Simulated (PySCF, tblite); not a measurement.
**C₂H₉B₂NO: geometry, infrared bands and NMR shifts**

Aim: predict the infrared bands and NMR shifts of C₂H₉B₂NO (`BNBOCC`).

The runs use tblite 0.8.0 and PySCF 2.14.0, with density-fitted response routines of our own; the level of theory stands in each step. All values are computed, except where a source is named. Atoms count from 0, in the outputs and in this text.

**1. Starting geometry**

15 atoms, charge 0, multiplicity 1; geometry from: force field or distance geometry start.

Bonds of the start (Å): B0–N1 1.53, N1–B2 1.50, B2–O3 1.48, O3–C4 1.41, C4–C5 1.50, B0–H6 1.19, B0–H7 1.20, N1–H8 1.04, B2–H9 1.20, C4–H10 1.13, C4–H11 1.11, C5–H12 1.13, C5–H13 1.11, C5–H14 1.12.

**2. Geometry optimisation with GFN2-xTB**

The job: settings as JSON, then the geometry in Å.

```
{"job": {"kind": "relax", "xc": "GFN2-xTB", "basis": "xTB"}, "charge": 0, "multiplicity": 1}
B      3.086500    -0.378200    -0.257900
N      1.575600    -0.278000    -0.046600
B      0.818000     0.113300    -1.283500
O     -0.634000     0.374100    -1.264400
C     -1.228600    -0.151000    -0.101300
C     -2.707800     0.068400    -0.010400
H      3.700600    -0.760700     0.687800
H      3.598600     0.539300    -0.837600
H      1.402700     0.406100     0.719800
H      1.411800     0.858100    -2.005900
H     -1.038700    -1.263300    -0.152700
H     -0.740500     0.228100     0.820600
H     -3.126600    -0.886400     0.427400
H     -3.197100     0.290400    -0.981600
H     -2.924900     0.847600     0.758800
```

Command:

```console
> OMP_NUM_THREADS=1 python probes_run.py task.json out
```

The driver reads the jobs from task.json and runs them one after another.

**Question.** This job is followed by: GFN2-xTB harmonic vibrations, gas phase; GIAO PBE0/pcSseg-1 NMR shielding, non-relativistic, gas phase. Predict these results of the whole session: strongest single infrared mode (GFN2-xTB); zero-point energy (GFN2-xTB); ¹³C shifts against TMS (PBE0/pcSseg-1); ¹H shifts against TMS (PBE0/pcSseg-1, means over atoms taken as alike); ¹¹B shifts against BF3·OEt2 (PBE0/pcSseg-1); ¹⁵N shifts against NH3 (PBE0/pcSseg-1); ¹⁷O shifts against H2O (PBE0/pcSseg-1).

The runs gave:

```
                                                              quantity                             value
                             strongest single infrared mode (GFN2-xTB)             1394 cm⁻¹, 646 km/mol
                                          zero-point energy (GFN2-xTB)                     75.3 kcal/mol
                                ¹³C shifts against TMS (PBE0/pcSseg-1)                    61.4, 19.1 ppm
¹H shifts against TMS (PBE0/pcSseg-1, means over atoms taken as alike)  6.25, 5.32, 4.54, 4.07, 1.48 ppm
                           ¹¹B shifts against BF3·OEt2 (PBE0/pcSseg-1)                    46.8, 29.8 ppm
                                ¹⁵N shifts against NH3 (PBE0/pcSseg-1)                         165.4 ppm
                                ¹⁷O shifts against H2O (PBE0/pcSseg-1)                         149.8 ppm
```

**Reading.** The optimisation took 86 steps and gained 2.572 eV; among the close pairs (by a distance rule), B2–O3 changed most, from 1.475 to 1.338 Å. All 39 modes are real, so the xTB geometry is a minimum. The strongest single mode, at 1394 cm⁻¹, is spread over several atoms, N1, B0, H8 among them. GFN2-xTB is a fitted tight-binding method: band positions and strengths are rough. Its intensities can rank the bands wrongly. C4 (sp3 CH2 bonded to O) lies farthest downfield among carbon, at 61.4 ppm; pulled downfield by the heteroatom. At PBE0/pcSseg-1: The widest tensor belongs to N1: span 274 ppm, with a paramagnetic part of -224 ppm.

Wall time with 15 atoms in the input: PBE0/pcSseg-1 NMR shielding in PySCF, 15 s, on one thread of Arm Neoverse V1. The hosts were shared, so the times are rough.
